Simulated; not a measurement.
# In8Se8 sheet: levels of theory

The task, for In8Se8 sheet: compare levels of theory; the runs are relaxing the atoms and single point.

Method: DFT PBE+D3(BJ), scalar-relativistic, plane waves, PAW, and further levels as typed in the inputs.

1 further run of the same task is left out (it didn't finish).

### Step 1. The starting structure

It takes space group Cm (No. 8, monoclinic). The conventional cell has a = 6.997 Å, b = 4.000 Å, c = 48.340 Å, α = 90.00°, β = 90.00°, γ = 90.00°. Around Se (site symmetry m) lie 3 In at 2.65 to 2.67 Å. In (site symmetry m) has 3 Se at 2.65 to 2.67 Å and 1 In at 2.79 Å as nearest neighbours. Only part of the 16 independent sites is listed.

Coordinates:

```cif
data_structure
_symmetry_space_group_name_H-M 'Cm'
_symmetry_Int_Tables_number 8
_cell_length_a 6.9975
_cell_length_b 4.0000
_cell_length_c 48.3400
_cell_angle_alpha 90.000
_cell_angle_beta 90.000
_cell_angle_gamma 90.000
_cell_volume 1353.03
loop_
_atom_site_label
_atom_site_type_symbol
_atom_site_symmetry_multiplicity
_atom_site_Wyckoff_symbol
_atom_site_fract_x
_atom_site_fract_y
_atom_site_fract_z
_atom_site_occupancy
Se1 Se 2 a 0.33333 0.00000 0.18618 1
In1 In 2 a 0.00000 0.00000 0.21297 1
In2 In 2 a 0.00000 0.00000 0.27069 1
Se2 Se 2 a 0.33333 0.00000 0.29748 1
Se3 Se 2 a 0.00000 0.00000 0.35830 1
In3 In 2 a 0.16667 0.50000 0.38508 1
In4 In 2 a 0.16667 0.50000 0.44280 1
Se4 Se 2 a 0.00000 0.00000 0.46959 1
Se5 Se 2 a 0.16667 0.50000 0.53041 1
In5 In 2 a 0.33333 0.00000 0.55720 1
In6 In 2 a 0.33333 0.00000 0.61492 1
Se6 Se 2 a 0.16667 0.50000 0.64170 1
Se7 Se 2 a 0.33333 0.00000 0.70252 1
In7 In 2 a 0.00000 0.00000 0.72931 1
In8 In 2 a 0.00000 0.00000 0.78703 1
Se8 Se 2 a 0.33333 0.00000 0.81382 1
```

### Step 2. Relaxing the atoms: In8Se8 sheet, no spin

input.yaml

```yaml
crystal:
  lattice:
    - [4.0, 0.0, 0.0]
    - [-2.0, 3.4987426313, 0.0]
    - [0.0, 0.0, 48.34]
  atoms:
    - { symbol: Se, position: [0.3333333333, 0.6666666667, 0.1861812164] }
    - { symbol: In, position: [0.0, 0.0, 0.2129706247] }
    - { symbol: In, position: [0.0, 0.0, 0.2706868018] }
    - { symbol: Se, position: [0.3333333333, 0.6666666667, 0.2974762102] }
    - { symbol: Se, position: [0.0, 0.0, 0.3582954075] }
    - { symbol: In, position: [0.6666666667, 0.3333333333, 0.3850848159] }
    - { symbol: In, position: [0.6666666667, 0.3333333333, 0.442800993] }
    - { symbol: Se, position: [0.0, 0.0, 0.4695904013] }
    - { symbol: Se, position: [0.6666666667, 0.3333333333, 0.5304095987] }
    - { symbol: In, position: [0.3333333333, 0.6666666667, 0.557199007] }
    - { symbol: In, position: [0.3333333333, 0.6666666667, 0.6149151841] }
    - { symbol: Se, position: [0.6666666667, 0.3333333333, 0.6417045925] }
    - { symbol: Se, position: [0.3333333333, 0.6666666667, 0.7025237898] }
    - { symbol: In, position: [0.0, 0.0, 0.7293131982] }
    - { symbol: In, position: [0.0, 0.0, 0.7870293753] }
    - { symbol: Se, position: [0.3333333333, 0.6666666667, 0.8138187836] }
  periodic: [true, true, false]
scf:
  occupations: { method: gaussian, width: 0.02 }
  n_extra_bands: 6
output:
  forces: true
  stress: false
  write_density: true
  write_potential: true
  elf: true
  volumetric_format: npy
kpoints:
  mp_grid: { grid: [10, 10, 1] }
hamiltonian:
  xc: pbe
  dispersion: d3bj
relax:
  f_tol: 0.004
  max_steps: 100
```

Run with:

```bash
$ dft run input.yaml --threads 8 --pin off --max-ram 24576MiB --backend cpu --events-out ev --progress --plain --runs-dir out
```

Log:

```text
Warning: crystal.periodic: the lattice vector that does not repeat stood 0.000° off the slab's normal, 48.340 Å along it as the deck builds it. The run solves the slab on a vector along the normal, 84.480 Å long, with every atom where it was (on the deck's vector they left 18.00 Å outside them, and the widest stretch free of ions among them is 2.94 Å). A fractional position that the run reports is one of the run's cell, which starts as this one, and not of the deck's: it goes into a deck with that cell's vectors. The slab on that cell runs as it stands in a deck that lists each atom with its symbol and moment, types crystal.periodic and leaves out crystal.checkpoint, crystal.saddle_side, crystal.structure_sha256, crystal.space_group, crystal.setting, crystal.reduce_to_primitive, crystal.supercell, crystal.defects and each atom's wyckoff. Where those keys changed the vectors of the plane, lay the indices of each lattice_plane and lattice_line anew on these rows. Along the normal they count this vector already. An outside_sphere can name other atoms there (type this run's as sites). In the order of the run's atom list the slab is: crystal.lattice: [[4.0, 0.0, 0.0], [-2.0, 3.4987426313, 0.0], [0.0, -0.0, 84.47999999689601]]; position: [0.3333333332999999, 0.6666666666999999, 0.10653409092219082]; position: [0.0, 0.0, 0.12186316285956751]; position: [0.0, 0.0, 0.15488873105460196]; position: [0.3333333332999999, 0.6666666666999999, 0.17021780304919926]; position: [0.0, 0.0, 0.20501893938430843]; position: [0.6666666667, 0.3333333332999999, 0.22034801137890572]; position: [0.6666666667, 0.3333333332999999, 0.2533735795739402]; position: [0.0, 0.0, 0.2687026515113169]; position: [0.6666666667, 0.3333333332999999, 0.30350378790364674]; position: [0.3333333332999999, 0.6666666666999999, 0.3188328598410234]; position: [0.3333333332999999, 0.6666666666999999, 0.3518584280360579]; position: [0.6666666667, 0.3333333332999999, 0.3671875000306552]; position: [0.3333333332999999, 0.6666666666999999, 0.40198863636576426]; position: [0.0, 0.0, 0.4173177083603616]; position: [0.0, 0.0, 0.4503432765553961]; position: [0.3333333332999999, 0.6666666666999999, 0.4656723484927728];
Warning: RAYON_NUM_THREADS=8 ignored (pool sized by the plan → 8); use --threads N
crystal.periodic: the lattice vector that does not repeat stood 0.000° off the slab's normal, 48.340 Å along it as the deck builds it. The run solves the slab on a vector along the normal, 84.480 Å long, with every atom where it was (on the deck's vector they left 18.00 Å outside them, and the widest stretch free of ions among them is 2.94 Å). A fractional position that the run reports is one of the run's cell, which starts as this one, and not of the deck's: it goes into a deck with that cell's vectors. The slab on that cell runs as it stands in a deck that lists each atom with its symbol and moment, types crystal.periodic and leaves out crystal.checkpoint, crystal.saddle_side, crystal.structure_sha256, crystal.space_group, crystal.setting, crystal.reduce_to_primitive, crystal.supercell, crystal.defects and each atom's wyckoff. Where those keys changed the vectors of the plane, lay the indices of each lattice_plane and lattice_line anew on these rows. Along the normal they count this vector already. An outside_sphere can name other atoms there (type this run's as sites). In the order of the run's atom list the slab is: crystal.lattice: [[4.0, 0.0, 0.0], [-2.0, 3.4987426313, 0.0], [0.0, -0.0, 84.47999999689601]]; position: [0.3333333332999999, 0.6666666666999999, 0.10653409092219082]; position: [0.0, 0.0, 0.12186316285956751]; position: [0.0, 0.0, 0.15488873105460196]; position: [0.3333333332999999, 0.6666666666999999, 0.17021780304919926]; position: [0.0, 0.0, 0.20501893938430843]; position: [0.6666666667, 0.3333333332999999, 0.22034801137890572]; position: [0.6666666667, 0.3333333332999999, 0.2533735795739402]; position: [0.0, 0.0, 0.2687026515113169]; position: [0.6666666667, 0.3333333332999999, 0.30350378790364674]; position: [0.3333333332999999, 0.6666666666999999, 0.3188328598410234]; position: [0.3333333332999999, 0.6666666666999999, 0.3518584280360579]; position: [0.6666666667, 0.3333333332999999, 0.3671875000306552]; position: [0.3333333332999999, 0.6666666666999999, 0.40198863636576426]; position: [0.0, 0.0, 0.4173177083603616]; position: [0.0, 0.0, 0.4503432765553961]; position: [0.3333333332999999, 0.6666666666999999, 0.4656723484927728];
scf.n_extra_bands = 6 over 116 filled bands (N_el = 232.0): the run solves 122 bands
Engine: dft, x86_64-unknown-linux-gnu
Pseudopotentials: kind: paw
Pseudopotential: Se, paw, valence charge 16, recommended cutoff 420 eV (normal), Se.paw
Pseudopotential: In, paw, valence charge 13, recommended cutoff 420 eV (normal), In.paw
Functional definition: PBE
  parameter kappa = 0.804
  parameter beta = 0.06672455060314922
  exchange = pbe_x(kappa = kappa, mu = beta*pi^2/3)
  correlation = pbe_c(beta = beta)
Crystal: 16 atoms, lattice volume = 1182.295 Å³
Basis set: ecut = 420 eV, 23211 PW (Γ), exchange–correlation on 54×54×1152 points (8 copies of the dense FFT grid, shifted against one another)
Bands: 122, of which v1, the nominal top of the filled ones, is band 116 counted from 1 (115 counted from 0)
Symmetry: 2 space group operations
Space group: Cm (ITA 8), of the structure as read, at distance tolerance 1.1e-4 Å
k-points: 31 of 100 (time reversal used)
Non-local potential: Se, projectors of the file, l = 0: 2, l = 1: 2, l = 2: 3, l = 3: 1
Non-local potential: In, projectors of the file, l = 0: 2, l = 1: 2, l = 2: 2, l = 3: 2
PAW form: soft (Blöchl's): semilocal exchange-correlation on the pseudo side does not see the compensation charge
PAW one-centre angular grid: Se, 590 points (default); XC on 64 Gauss nodes
PAW one-centre angular grid: In, 590 points (default); XC on 64 Gauss nodes
Initial density: superposition of atomic densities (neutral atoms: chi_scale 0, normalization atom), corrected by the library's trained network
Initial wavefunctions: pseudopotential atomic-orbital guess
Functional: x = pbe(κ = 0.804, μ = 0.2195149727645171), c = pbe(β = 0.06672455060314922)
SCF iter   1: F=—  HF=-88548.059928 eV  |F-HF|=—  |Δ(HF+E_count)|=         —  Δρ=1.17e-3  dr2=9.14e-2  ethr=1.77e-3  ⟨swp⟩=9.1  Hψ=19116  notcnv=0
preconditioner: auto → Resta (q_TF=auto, 2.080 Å⁻¹)  ε∞=2.2  [insulator: Δε(μ)=0.726 eV  Ē_g=12.096 eV  σ=0.020 eV  W_gap=1.00  n_scr=220 (ndim 8)  ℏωp=13.3 eV  f_vac=0.605  D(μ)=0.00/eV (n_scr^D=0)  ε∞_Penn≈2.2  vacuum switching on, ρ_ref=1.1e-2 e/Å³]
SCF iter   2: F=—  HF=-88548.056700 eV  |F-HF|=—  |Δ(HF+E_count)|=   3.23e-3  Δρ=8.93e-4  dr2=1.32e-1  ethr=3.94e-5  ⟨swp⟩=3.8  Hψ=8174  notcnv=0  defer=55
SCF iter   3: F=—  HF=-88548.045073 eV  |F-HF|=—  |Δ(HF+E_count)|=   1.16e-2  Δρ=3.55e-4  dr2=9.36e-3  ethr=3.94e-5  ⟨swp⟩=4.0  Hψ=7253  notcnv=0  defer=60
SCF iter   4: F=—  HF=-88548.044680 eV  |F-HF|=—  |Δ(HF+E_count)|=   3.93e-4  Δρ=1.90e-4  dr2=1.09e-3  ethr=4.03e-6  ⟨swp⟩=3.5  Hψ=5309  notcnv=0  defer=59
SCF iter   5: F=—  HF=-88548.045041 eV  |F-HF|=—  |Δ(HF+E_count)|=   3.61e-4  Δρ=1.17e-4  dr2=1.42e-3  ethr=4.71e-7  ⟨swp⟩=3.4  Hψ=6818  notcnv=0  defer=59
SCF iter   6: F=—  HF=-88548.044954 eV  |F-HF|=—  |Δ(HF+E_count)|=   8.66e-5  Δρ=6.09e-5  dr2=4.71e-5  ethr=4.71e-7  ⟨swp⟩=2.3  Hψ=4586  notcnv=0  defer=59
SCF iter   7: F=—  HF=-88548.045367 eV  |F-HF|=—  |Δ(HF+E_count)|=   4.13e-4  Δρ=2.83e-5  dr2=1.09e-4  ethr=2.03e-8  ⟨swp⟩=3.0  Hψ=8169  notcnv=0  defer=59
SCF iter   8: F=—  HF=-88548.045370 eV  |F-HF|=—  |Δ(HF+E_count)|=   3.08e-6  Δρ=2.11e-5  dr2=1.69e-5  ethr=2.03e-8  ⟨swp⟩=2.4  Hψ=5231  notcnv=0  defer=59
SCF iter   9: F=—  HF=-88548.045368 eV  |F-HF|=—  |Δ(HF+E_count)|=   2.47e-6  Δρ=9.94e-6  dr2=1.57e-6  ethr=7.31e-9  ⟨swp⟩=2.4  Hψ=5044  notcnv=0  defer=59
SCF iter  10: F=—  HF=-88548.045368 eV  |F-HF|=—  |Δ(HF+E_count)|=   3.51e-7  Δρ=3.93e-6  dr2=5.25e-7  ethr=1.72e-10  ⟨swp⟩=13.5  Hψ=41052  notcnv=0
SCF iter  11: F=-88548.045368 eV  HF=-88548.045368 eV  |F-HF|=9.94e-8  |Δ(HF+E_count)|=   4.94e-8  Δρ=1.97e-6  dr2=1.38e-7  ethr=1.72e-10  ⟨swp⟩=12.0  Hψ=33949  notcnv=0
SCF 1 converged in 11 iterations: F = -88548.045368 eV  dr2 = 1.38e-7
  Residual-converged pass: ⟨swp⟩=1.1  Hψ=3909  notcnv=0  max |occ|·‖R‖ = 7.1e-9 eV (tolerance 1.0e-8 eV)  dr2=1.38e-7  dr2_onsite=5.51e-9  max |Δocc| = 4.7e-152
relax step   1: F+E_penalty+E_count = -88548.04536802 eV  Δ(F+E_penalty+E_count) = +0.000e0 eV  max|allowed force component| = 4.687e-2 eV/Å  Δτ_max = 0.0000 Å  (11 SCF iters, dr2 threshold 4.00e-7 eV, accepted)
[... 14 lines left out ...]
relax step   2: F+E_penalty+E_count = -88548.04624862 eV  Δ(F+E_penalty+E_count) = -8.806e-4 eV  max|allowed force component| = 6.192e-2 eV/Å  Δτ_max = 0.0292 Å  (9 SCF iters, dr2 threshold 1.37e-7 eV, accepted)
[... 21 lines left out ...]
relax step   4: F+E_penalty+E_count = -88548.04734334 eV  Δ(F+E_penalty+E_count) = -4.376e-5 eV  max|allowed force component| = 7.325e-4 eV/Å  Δτ_max = 0.0056 Å  (9 SCF iters, accepted)
[... 21 lines left out ...]
relax step   6: F+E_penalty+E_count = -88548.04738780 eV  Δ(F+E_penalty+E_count) = -1.046e-5 eV  max|allowed force component| = 1.047e-3 eV/Å  Δτ_max = 0.0064 Å  (7 SCF iters, accepted)
[... 8 lines left out ...]
relax step   7: F+E_penalty+E_count = -88548.04739400 eV  Δ(F+E_penalty+E_count) = -6.208e-6 eV  max|allowed force component| = 6.761e-4 eV/Å  Δτ_max = 0.0044 Å  (7 SCF iters, accepted)
NSCF: frozen V_eff on 31 k-points
[... 1 line left out ...]
WARN: The output density's exchange-correlation potential varies sharply where the density is thin. Do not read a vacuum level from v_tot or v_xc, or from such a field of the output density. On a cell that repeats whose density bears no net charge and no dipole along the vacuum's axis use v_es (v_loc + v_h of the components); under efield.dipole_correction with no amplitude use v_es + v_field, which holds any external_charges[].barrier, or the levels of the report's work_function block, which leave it out; under a non-zero efield.amplitude the vacuum is tilted and has no level; on a cell that repeats and bears such a dipole with no correction it is tilted too, and efield.dipole_correction with no amplitude gives each side of its ramp a level where efield: is served; in a cell that repeats whose density bears a net charge (total_charge, or a fill off its count) it is curved and has none; of a slab under crystal.periodic whose density bears no net charge use v_es, which has a level on each side, short of where the two are joined; of another it falls or rises all the way out and has none; of a slab beside external_charges read slab_vacuum_level instead, which it has where they leave it neutral. The grid or the basis barely resolves most such structure, and the values can differ between equally converged runs; as a rule a tighter scf.convergence.dr2_threshold does not remove it. Where the density itself ripples (under the LDA too) a higher basis.ecutwfc lessens it. The files hold the spikes' plane waves up to the density's cutoff. Files: v_tot_of_output_density and the like, and their columns of v_z.tsv (output.write_potential); v_xc_of_output_density and the like, and their columns of v_comp_z.tsv (output.write_potential_components). Measured: with its Gaussian average of σ = 0.25 Å subtracted twice, the exchange-correlation potential is over 0.1 eV at 3 of the grid points where the equally averaged density (valence and model cores) is under 1e-3 e/Å³, and 0.163 eV at the most among them, at an averaged density of 7.2e-10 e/Å³. See output.write_potential in the manual, Limitations
SCF converged after 7 iterations
Free energy (F): -88548.047394 eV
Harris-Foulkes:  -88548.047394 eV  (|F-HF|=9.60e-9)
Internal energy: -88548.047394 eV  (E = F + TS)
E sigma→0 (E₀):  -88548.047394 eV
Fermi energy:    -5.065081 eV
--- Per-component energies (eV) ---
  E_band       = -6548.146470
  E_kinetic    = 2889.675783
  E_local      = -3529159.064607  (includes V_loc(G=0)·N_el)
  E_nonlocal   = -1828.211114
  E_hartree    = 1761901.916668
  E_xc         = -2554.435661
  E_vxc        = -1577.363174  (∫ρ·V_xc dr)
  E_paw        = -48530.923465  (= ΣΔE_a)
  E_vpaw       = -677.095063  (= ΣTr[D̂ρ^β])
  E_aug_tail   = -0.004613  (compensation charges beyond the density's cutoff)
  E_ewald      = 1728737.493095
  E_disp       = -4.493480  (pairwise vdW)
  E_smearing   = -0.000000  (= −TS)
  E_closure    = 0.000000  (closes the sum)
  Σ components = -88548.047394   (vs F -88548.047394, Δ=0.00e0)
--- Forces (eV/Å), atoms counted from 1 ---
  atom   1  Se     0.00000000     0.00002744     0.00026718
  atom   2  In     0.00000000    -0.00020943     0.00009191
  atom   3  In     0.00000000    -0.00002546     0.00042347
  atom   4  Se     0.00000000    -0.00000659    -0.00016240
  atom   5  Se     0.00000000    -0.00006179     0.00048797
  atom   6  In     0.00000000    -0.00008468     0.00010297
  atom   7  In     0.00000000     0.00004191    -0.00000895
  atom   8  Se     0.00000000    -0.00002823    -0.00061265
  atom   9  Se     0.00000000    -0.00012295     0.00067575
  atom  10  In     0.00000000     0.00011832    -0.00010944
  atom  11  In     0.00000000     0.00013082    -0.00018520
  atom  12  Se     0.00000000     0.00000107    -0.00018387
  atom  13  Se     0.00000000    -0.00003702    -0.00004693
  atom  14  In     0.00000000     0.00010695    -0.00040925
  atom  15  In     0.00000000    -0.00000889    -0.00011722
  atom  16  Se     0.00000000     0.00015927    -0.00021825
  max |Σ_I F_I| component: 4.91e-6 eV/Å
--- Band table (eV; the first three rows and the last of 31) ---
[... 4 lines left out ...]
--- Relaxed structure (7 steps of the walk, 7 accepted, 0 SCFs on fresh bases) ---
  F+E_penalty+E_count = -88548.04739400 eV   max|allowed force component| = 6.761e-4 eV/Å
  cell:  # Å, volume = 1182.2951 Å³
    - [4.0, 0.0, 0.0]
    - [-2.0, 3.4987426313, 0.0]
    - [0.0, -0.0, 84.47999999689601]
  atoms:
    - { symbol: Se, position: [0.32778794401244593, 0.6555758880248919, 0.10618930448147125] }
    - { symbol: In, position: [-0.004312895104768855, -0.00862579020953771, 0.12155734622090063] }
    - { symbol: In, position: [-0.004263622415246587, -0.008527244830493174, 0.1546252374898471] }
    - { symbol: Se, position: [0.32778600012987175, 0.6555720002597435, 0.16995402105740817] }
    - { symbol: Se, position: [-0.002159403410913395, -0.00431880682182679, 0.2049585586845321] }
    - { symbol: In, position: [0.6657712335947399, 0.3315424671894798, 0.22025366606131014] }
    - { symbol: In, position: [0.665703151050233, 0.33140630210046607, 0.25330930130073237] }
    - { symbol: Se, position: [-0.002245728385688564, -0.004491456771377128, 0.2686282607445288] }
    - { symbol: Se, position: [0.6676665420701786, 0.33533308414035723, 0.30358679167837144] }
    - { symbol: In, position: [0.3355909691334645, 0.671181938266929, 0.3188830385373468] }
    - { symbol: In, position: [0.3355312247769907, 0.6710624495539814, 0.35193823923751183] }
    - { symbol: Se, position: [0.6675851766127545, 0.3351703532255091, 0.367255709773417] }
    - { symbol: Se, position: [0.3376364011864744, 0.6752728023729488, 0.40227144662758185] }
    - { symbol: In, position: [0.005565893830086497, 0.011131787660172993, 0.41757917566136477] }
    - { symbol: In, position: [0.005460836255500591, 0.010921672511001183, 0.45064624521315816] }
    - { symbol: Se, position: [0.3375629433638757, 0.6751258867277514, 0.46601517255022645] }
```

It took 10 min on 8 threads of Intel Xeon Platinum 8259CL at 2.50GHz (Skylake/Cascade Lake), shared host; peak memory 7.7 GiB.

Step by step:

```csv
step,energy from step 1 (eV/cell),largest force component (eV/Å)
1,0.0000,0.0469
2,-0.0009,0.0619
3,-0.0019,0.0051
4,-0.0020,0.0007
5,-0.0020,0.0038
6,-0.0020,0.0010
7,-0.0020,0.0007
```

Step 1 is the start.

The maps below are laid out on this run's own conventional cell (a, b, c = 6.997, 4.000, 84.480 Å).

Density in a lattice plane of the grid's cell (edges 7.00 and 84.48 Å, at 0.000 of the third edge), which holds Se and In.

Values in e/Å³, 12 rows by 6 columns:
```
 0.00  0.00  0.00  0.00  0.00  0.00
 0.00  0.00  0.00  0.00  0.00  0.00
 0.00  0.00  0.00  0.00  0.00  0.00
 0.00  0.00  0.00  0.00  0.00  0.00
 0.00  0.00  0.00  0.00  0.00  0.00
 0.00  0.00  0.00  0.00  0.00  0.00
12.22  0.34  0.29  0.11  0.03  0.20
 0.01  0.09  0.38  0.09  0.02  0.02
 0.10  0.06  0.02  0.22  9.48  0.24
 0.46  0.45 22.57  0.26  0.02  0.10
 0.00  0.01  0.02  0.01  0.00  0.00
 0.00  0.00  0.00  0.00  0.00  0.00
```
Columns run along the first of these edges and rows up along the second, over one cell in 6 and 12 even steps from the bottom left corner. Atoms in the plane (fractional): Se at (0.33, 0.11), In at (1.00, 0.12), In at (1.00, 0.15), Se at (0.33, 0.17), Se at (1.00, 0.20), In at (0.67, 0.22), In at (0.67, 0.25), Se at (1.00, 0.27), Se at (0.67, 0.30), In at (0.34, 0.32), In at (0.34, 0.35), Se at (0.67, 0.37), Se at (0.34, 0.40), In at (0.01, 0.42), In at (0.01, 0.45), Se at (0.34, 0.47).

ELF in the same plane.

Ten even steps from '0' (0.00) to '9' (0.74):
```
000000
000000
000000
000000
000000
000000
000000
000000
000000
000000
027302
193900
030262
001959
520302
780019
023103
099900
000000
000000
```
Columns run along the first of these edges and rows up along the second, over one cell in 6 and 20 even steps from the bottom left corner. Atoms in the plane (fractional): Se at (0.33, 0.11), In at (1.00, 0.12), In at (1.00, 0.15), Se at (0.33, 0.17), Se at (1.00, 0.20), In at (0.67, 0.22), In at (0.67, 0.25), Se at (1.00, 0.27), Se at (0.67, 0.30), In at (0.34, 0.32), In at (0.34, 0.35), Se at (0.67, 0.37), Se at (0.34, 0.40), In at (0.01, 0.42), In at (0.01, 0.45), Se at (0.34, 0.47).

Both are smooth fields of the valence electrons: close to the nuclei they are not physical.

The highest ELF values outside the cores: 0.88 beside Se, off the lines to its neighbours, 0.9 Å from Se; 0.81 on the Se–In line, 0.9 Å from Se; 0.80 in the shell around Se, 0.8 Å from Se.

[end of part 1 of 2]
